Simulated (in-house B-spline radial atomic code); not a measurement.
# Kr⁷⁺: density, ELF and screening along the radius

How do the shells of Kr⁷⁺ show in real space, and how much do the settings move them?

Method: several methods, spin-polarised, as named in each step; spherical all-electron atom at the radial basis limit. Code: in-house B-spline radial atomic code version 1.

### Step 1. What is computed

```
element       : krypton (Z = 36)
charge        : +7
electrons     : 29
configuration : [Ar] 3d10 4s1
nucleus       : point (non-relativistic runs) or finite (X2C runs)
```

Outer shells as boxes (Hund's rule):

[Ar] 3d10 4s1
```
[Ar] core
3d [↑↓][↑↓][↑↓][↑↓][↑↓]
4s [↑ ]
```

Where spins are not typed, each open shell is filled with up spins first.

### Step 2. Hartree-Fock, X2C, [Ar] 3d10 4s1

Input settings:

```ini
Z = 36
electrons = 29.0
configuration = [Ar] 3d10 4s1
hamiltonian = x2c
method = hf
spin_polarised = True
nucleus = fermi
rms_radius = 4.1884
mass_number = 84
atomic_mass = 83.91149772708
speed_of_light = 137.035999084
```

Started as:

```
$ python run_scf.py task.json out
```

task.json lists these runs, among others, and the program works through them in turn.

From the run's result record (rounded, not every field):

```text
status: converged
scf [iteration, energy, orbital gradient]:
  - [1, -2753.86367161, 1.06]
  - [2, -2769.33299679, 0.697]
  - [3, -2774.28994615, 0.189]
  - [4, -2774.6961381, 0.0522]
  - [5, -2774.71891938, 0.0234]
  - [6, -2774.72628351, 0.00187]
  - [7, -2774.72629508, 0.00031]
  - [8, -2774.72629568, 1.77e-05]
  - [9, -2774.72629568, 5.4e-07]
  - [10, -2774.72629568, 4.77e-08]
energy [hartree]: {"total": -2774.72629568, "kinetic": 2850.71646403, "nuclear": -6584.45443836, "coulomb": 1051.5838361, "exact_exchange": -92.5721574511}
orbitals [hartree, bohr; first row names the columns]:
  - ["name", "occ", "eps", "<r>", "<r^2>", "<1/r>", "r_max"]
  - ["1s up", 1.0, -533.69839, 0.041038, 0.0022802, 37.678, 0.026586]
  - ["1s down", 1.0, -533.68075, 0.041039, 0.0022803, 37.677, 0.026587]
  - ["2s up", 1.0, -76.28675, 0.18257, 0.039376, 8.353, 0.15382]
  - ["2s down", 1.0, -76.264841, 0.18261, 0.039394, 8.3506, 0.15385]
  - ["2p up", 3.0, -67.756535, 0.15989, 0.031301, 8.0002, 0.12329]
  - ["2p down", 3.0, -67.748156, 0.1599, 0.031303, 8.0, 0.12329]
  - ["3s up", 1.0, -15.368988, 0.52515, 0.31631, 2.747, 0.46524]
  - ["3s down", 1.0, -15.321051, 0.52643, 0.31784, 2.7385, 0.46606]
  - ["3p up", 3.0, -12.540628, 0.53617, 0.33531, 2.5642, 0.46288]
  - ["3p down", 3.0, -12.520871, 0.5356, 0.33432, 2.5656, 0.46304]
  - ["3d up", 5.0, -7.8870887, 0.54323, 0.35849, 2.2981, 0.41176]
  - ["3d down", 5.0, -7.8746321, 0.54177, 0.35611, 2.3019, 0.41164]
  - ["4s up", 1.0, -4.5866695, 1.3489, 2.0352, 0.98912, 1.2376]
sum_r [bohr^k]: {"-1": 184.9223, "1": 12.44736, "2": 8.522312}
specific_mass_shift [hartree m_e]: -762.3626
radius_at_0.001 [bohr]: 2.4
radius_enclosing_fraction [bohr]: {"0.5": 0.3816, "0.9": 0.8256, "0.99": 1.594}
slater [hartree]:
  F0(3d up,3d up): 1.6806
  F2(3d up,3d up): 0.81521
  F4(3d up,3d up): 0.51511
  F0(3d up,3d down): 1.6825
  F2(3d up,3d down): 0.81651
  F4(3d up,3d down): 0.51601
  F0(3d up,4s up): 0.83502
  G2(3d up,4s up): 0.076235
  F0(3d down,3d down): 1.6845
  F2(3d down,3d down): 0.81782
  F4(3d down,3d down): 0.51692
  F0(3d down,4s up): 0.8353
  F0(4s up,4s up): 0.66597
```

Wall time 0.34 s (1 thread, shared host).

radius_at_0.001 is where the density falls to 0.001 electrons per bohr³.

The record's radial tables, every 2nd point:

```tsv
r (bohr)	4πr²n (1/bohr)	ELF	screened charge r·V (e)	reduced gradient s	4πr²(n↑−n↓)
0.00560	10.70	0.9994	34.98	0.5381	0.01373
0.00823	18.05	0.9990	34.52	0.5225	0.02271
0.0121	28.03	0.9977	33.87	0.5370	0.03379
0.0178	38.55	0.9924	32.97	0.5850	0.04201
0.0261	44.67	0.9618	31.79	0.6697	0.03737
0.0384	42.29	0.7470	30.24	0.7582	0.01434
0.0564	36.73	0.3262	28.27	0.6350	-0.0001229
0.0829	41.89	0.4251	25.75	0.3113	0.04951
0.122	53.12	0.7622	22.68	0.3594	0.1122
0.179	44.56	0.6658	19.33	0.5850	0.02405
0.263	29.83	0.2520	15.79	0.4336	0.03451
0.387	35.94	0.6382	12.09	0.2341	0.2586
0.568	30.11	0.7736	9.119	0.5222	0.01581
0.835	10.49	0.4462	7.639	1.052	0.3442
1.23	2.207	0.1302	7.153	1.551	1.044
1.80	0.4897	0.5702	7.020	2.736	0.4525
2.65	0.02875	0.8729	7.001	10.75	0.02859
3.89	0.0001462	0.7160	7.000	90.05	0.0001462
```

### Step 3. M06-L, X2C, [Ar] 3d10 4s1

Changes to the settings of step 2:

```diff
@@ -4,3 +4,3 @@
 hamiltonian = x2c
-method = hf
+method = m06l
 spin_polarised = True
```

Main fields:

```text
status: converged
warnings: ["restarted with heavier damping", "states collapsed into the nucleus by a negative tau potential were left out of the aufbau"]
scf [iteration, energy, orbital gradient]:
  - [1, -2776.23674064, 0.113]
  - [2, -2776.25400662, 0.00588]
  - [3, -2776.25406587, 0.00457]
  - [4, -2776.25409481, 0.00357]
  - [5, -2776.25410954, 0.0028]
  - [6, -2776.25411735, 0.0022]
  - [7, -2776.25412167, 0.00174]
  - [8, -2776.25412414, 0.00138]
  - [9, -2776.25412559, 0.0011]
  - [10, -2776.25412648, 0.000877]
  - [11, -2776.25412702, 0.000703]
  - [12, -2776.25412736, 0.000565]
  - [13, -2776.25412758, 0.000456]
  - [14, -2776.25412773, 0.000369]
  - [15, -2776.25412782, 0.0003]
  - [16, -2776.2541277, 0.000251]
  - [17, -2776.25412801, 5.68e-05]
  - [18, -2776.2541278, 2.35e-05]
  - [19, -2776.2541229, 0.000106]
  - [20, -2776.25412556, 7.95e-05]
  - [21, -2776.25412753, 3.13e-05]
  - [22, -2776.25412744, 3.31e-05]
  - [23, -2776.25412772, 3.22e-05]
  - [24, -2776.25412775, 2.47e-05]
  - [25, -2776.25412775, 2.61e-05]
  - [26, -2776.25412775, 2.78e-05]
  - [27, -2776.25412775, 2.8e-05]
  - [28, -2776.25412775, 2.87e-05]
  - [29, -2776.25412775, 3.02e-05]
  - [30, -2776.25412775, 3.35e-05]
  - [31, -2776.25412775, 3.37e-05]
  - [32, -2776.25412777, 3.02e-05]
  - [33, -2776.25412787, 2.4e-05]
  - [34, -2776.25412759, 3.39e-05]
  - [35, -2776.25412748, 3.81e-05]
  - [36, -2776.25412739, 4.76e-05]
  - [37, -2776.25412735, 5e-05]
  - [38, -2776.25412131, 0.000141]
  - [39, -2776.25412783, 2.17e-05]
  - [40, -2776.25412765, 3.53e-05]
  - [41, -2776.25412765, 3.62e-05]
  - [42, -2776.25412772, 2.64e-05]
  - [43, -2776.25409931, 0.000314]
  - [44, -2776.25412645, 4.78e-05]
  - [45, -2776.25411563, 0.00017]
  - "... 50 more rows left out ..."
energy [hartree]: {"total": -2776.25412802, "kinetic": 2851.10874712, "nuclear": -6584.73880914, "coulomb": 1051.46630122, "xc": -94.0903672272}
orbitals [hartree, bohr; first row names the columns]:
  - ["name", "occ", "eps", "<r>"]
  - ["1s up", 1.0, -525.16288, 0.041061]
  - ["1s down", 1.0, -525.15546, 0.041062]
  - ["2s up", 1.0, -73.308865, 0.18276]
  - ["2s down", 1.0, -73.305338, 0.18276]
  - ["2p up", 3.0, -65.186255, 0.15989]
  - ["2p down", 3.0, -65.180522, 0.15989]
  - ["3s up", 1.0, -14.146127, 0.5261]
  - ["3s down", 1.0, -14.137858, 0.52579]
  - ["3p up", 3.0, -11.509762, 0.53614]
  - ["3p down", 3.0, -11.499584, 0.53553]
  - ["3d up", 5.0, -7.1855723, 0.5449]
  - ["3d down", 5.0, -7.173148, 0.54326]
  - ["4s up", 1.0, -4.3680274, 1.3243]
sum_r [bohr^k]: {"-1": 184.9331, "1": 12.43896, "2": 8.480831}
```

Run time: 3.5 s. Hardware: 1 thread, shared host.

Meta-GGA runs start from a PBE run whose iterations are not counted.

The record's radial tables, every 4th point:

```tsv
r (bohr)	4πr²n (1/bohr)	ELF	screened charge r·V (e)	reduced gradient s	4πr²(n↑−n↓)
0.00557	10.64	0.9994	34.98	0.5399	0.01413
0.0120	27.80	0.9977	33.88	0.5378	0.03482
0.0259	44.63	0.9631	31.81	0.6665	0.03921
0.0559	36.78	0.3320	28.32	0.6428	0.0007644
0.120	52.92	0.7549	22.82	0.3505	0.1185
0.260	29.90	0.2538	15.90	0.4504	0.03822
0.560	30.80	0.7759	9.204	0.5088	0.02541
1.21	2.398	0.1385	7.158	1.539	1.061
2.60	0.02792	0.7706	7.001	10.64	0.02769
```

### Step 4. PW91, X2C, [Ar] 3d10 4s1

Changes to the settings of step 3:

```diff
@@ -4,3 +4,3 @@
 hamiltonian = x2c
-method = m06l
+method = pw91,pw91
 spin_polarised = True
```

Main fields:

```text
status: converged
scf [iteration, energy, orbital gradient]:
  - [1, -2755.89686529, 1.08]
  - [2, -2766.08989079, 0.945]
  - [3, -2776.06009999, 0.165]
  - [4, -2776.4526603, 0.0268]
  - [5, -2776.45832251, 0.0146]
  - [6, -2776.46127237, 0.00366]
  - [7, -2776.46144415, 4.49e-05]
  - [8, -2776.46144415, 1.52e-06]
  - [9, -2776.46144415, 6.18e-08]
energy [hartree]: {"total": -2776.46144415, "kinetic": 2851.34502833, "nuclear": -6584.61915798, "coulomb": 1051.04626364, "xc": -94.2335781377}
orbitals [hartree, bohr; first row names the columns]:
  - ["name", "occ", "eps", "<r>"]
  - ["1s up", 1.0, -524.11498, 0.041055]
  - ["1s down", 1.0, -524.1084, 0.041055]
  - ["2s up", 1.0, -72.698721, 0.18314]
  - ["2s down", 1.0, -72.694666, 0.18315]
  - ["2p up", 3.0, -64.797061, 0.15988]
  - ["2p down", 3.0, -64.792816, 0.15988]
  - ["3s up", 1.0, -13.851639, 0.52854]
  - ["3s down", 1.0, -13.841232, 0.52813]
  - ["3p up", 3.0, -11.327254, 0.53756]
  - ["3p down", 3.0, -11.315509, 0.53687]
  - ["3d up", 5.0, -7.1382803, 0.54543]
  - ["3d down", 5.0, -7.1238167, 0.54361]
  - ["4s up", 1.0, -4.3972959, 1.3277]
sum_r [bohr^k]: {"-1": 184.9292, "1": 12.46052, "2": 8.532142}
```

It took 0.23 s on 1 thread, shared host.

Fields along the radius, from the same record (one point in 4):

```tsv
r (bohr)	4πr²n (1/bohr)	ELF	screened charge r·V (e)	reduced gradient s	4πr²(n↑−n↓)
0.00557	10.63	0.9994	34.98	0.5395	0.01435
0.0120	27.79	0.9977	33.88	0.5372	0.03531
0.0259	44.59	0.9626	31.81	0.6677	0.03949
0.0559	36.85	0.3331	28.32	0.6410	-0.001463
0.121	52.97	0.7569	22.75	0.3561	0.1162
0.260	30.11	0.2575	15.90	0.4485	0.02196
0.561	30.44	0.7740	9.211	0.5112	0.02733
1.21	2.440	0.1444	7.161	1.522	1.060
2.61	0.03104	0.7732	7.001	10.35	0.03074
```

### Step 5. PBE, X2C, [Ar] 3d9 4s1 4f1

Changes to the settings of step 4:

```diff
@@ -2,5 +2,5 @@
 electrons = 29.0
-configuration = [Ar] 3d10 4s1
+configuration = [Ar] 3d9 4s1 4f1
 hamiltonian = x2c
-method = pw91,pw91
+method = pbe,pbe
 spin_polarised = True
```

Main fields:

```text
status: converged
scf [iteration, energy, orbital gradient]:
  - [1, -2748.05628377, 1.14]
  - [2, -2761.2603708, 0.894]
  - [3, -2769.86027378, 0.185]
  - [4, -2770.31672803, 0.0365]
  - [5, -2770.32597742, 0.0213]
  - [6, -2770.3322491, 0.00132]
  - [7, -2770.33226008, 4.22e-05]
  - [8, -2770.33226009, 4.04e-06]
  - [9, -2770.33226009, 7.58e-08]
energy [hartree]: {"total": -2770.33226009, "kinetic": 2845.38505084, "nuclear": -6549.85414744, "coulomb": 1026.6827105, "xc": -92.5458739856}
orbitals [hartree, bohr; first row names the columns]:
  - ["name", "occ", "eps", "<r>"]
  - ["1s up", 1.0, -524.98999, 0.041057]
  - ["1s down", 1.0, -524.98297, 0.041057]
  - ["2s up", 1.0, -73.705312, 0.18313]
  - ["2s down", 1.0, -73.657862, 0.18307]
  - ["2p up", 3.0, -65.789949, 0.1599]
  - ["2p down", 3.0, -65.753257, 0.15983]
  - ["3s up", 1.0, -14.657686, 0.5233]
  - ["3s down", 1.0, -14.580616, 0.52327]
  - ["3p up", 3.0, -12.122809, 0.53024]
  - ["3p down", 3.0, -12.044327, 0.53011]
  - ["3d up", 5.0, -7.937735, 0.52908]
  - ["3d down", 4.0, -7.8525484, 0.5286]
  - ["4s up", 1.0, -4.7116216, 1.2888]
  - ["4f up", 1.0, -1.9746819, 1.9859]
sum_r [bohr^k]: {"-1": 183.9643, "1": 13.66962, "2": 12.24154}
```

Run time: 0.26 s. Hardware: 1 thread, shared host.

Fields along the radius, from the same record (one point in 4):

```tsv
r (bohr)	4πr²n (1/bohr)	ELF	screened charge r·V (e)	reduced gradient s	4πr²(n↑−n↓)
0.00618	12.33	0.9993	34.88	0.5321	0.01766
0.0138	31.75	0.9966	33.60	0.5500	0.04182
0.0308	44.71	0.9116	31.20	0.7128	0.03236
0.0687	37.64	0.3043	27.12	0.4441	0.02932
0.153	50.90	0.7731	20.88	0.4939	0.4572
0.342	32.46	0.4742	13.60	0.2148	2.088
0.764	13.26	0.5284	8.322	0.9409	1.050
1.71	1.125	0.08106	7.178	1.305	1.082
3.81	0.03722	0.001449	7.002	7.312	0.03722
```

### Step 6. The runs side by side

| run | total energy (hartree) | highest level (eV) | radius holding 50 / 90 / 99 % (bohr) | radius at n = 0.001 (bohr) | ELF minima on the full grid (bohr) |
| --- | --- | --- | --- | --- | --- |
| Hartree-Fock, X2C, [Ar] 3d10 4s1 | -2774.7263 | -124.81 | 0.382 / 0.826 / 1.59 | 2.40 | 0.068, 0.26, 1.2 |
| M06-L, X2C, [Ar] 3d10 4s1 | -2776.2541 | -118.86 | 0.382 / 0.827 / 1.58 | 2.36 | 0.068, 0.26, 1.2 |
| PW91, X2C, [Ar] 3d10 4s1 | -2776.4614 | -119.66 | 0.381 / 0.830 / 1.58 | 2.38 | 0.068, 0.26, 1.2 |
| PBE, X2C, [Ar] 3d9 4s1 4f1 | -2770.3323 | -53.734 | 0.384 / 0.904 / 2.35 | 3.19 | 0.069, 0.28, 1.1 |

What this shows: In the first run ELF has 3 minima on the grid, which mark the borders between shells. On the record's full grid the screened charge (r times the electrostatic potential) falls from 35.9 near the nucleus to 7.00 at 4.7 bohr; far out it tends to the net charge, 7. The radius that holds 99 % of the electrons runs from 1.58 bohr (M06-L, X2C, [Ar] 3d10 4s1) to 2.35 bohr (PBE, X2C, [Ar] 3d9 4s1 4f1). The grid is coarse (about 21 % a step), so the places of minima are rough. For X2C runs ELF uses the non-relativistic kinetic energy density, and the fields carry no picture-change correction.
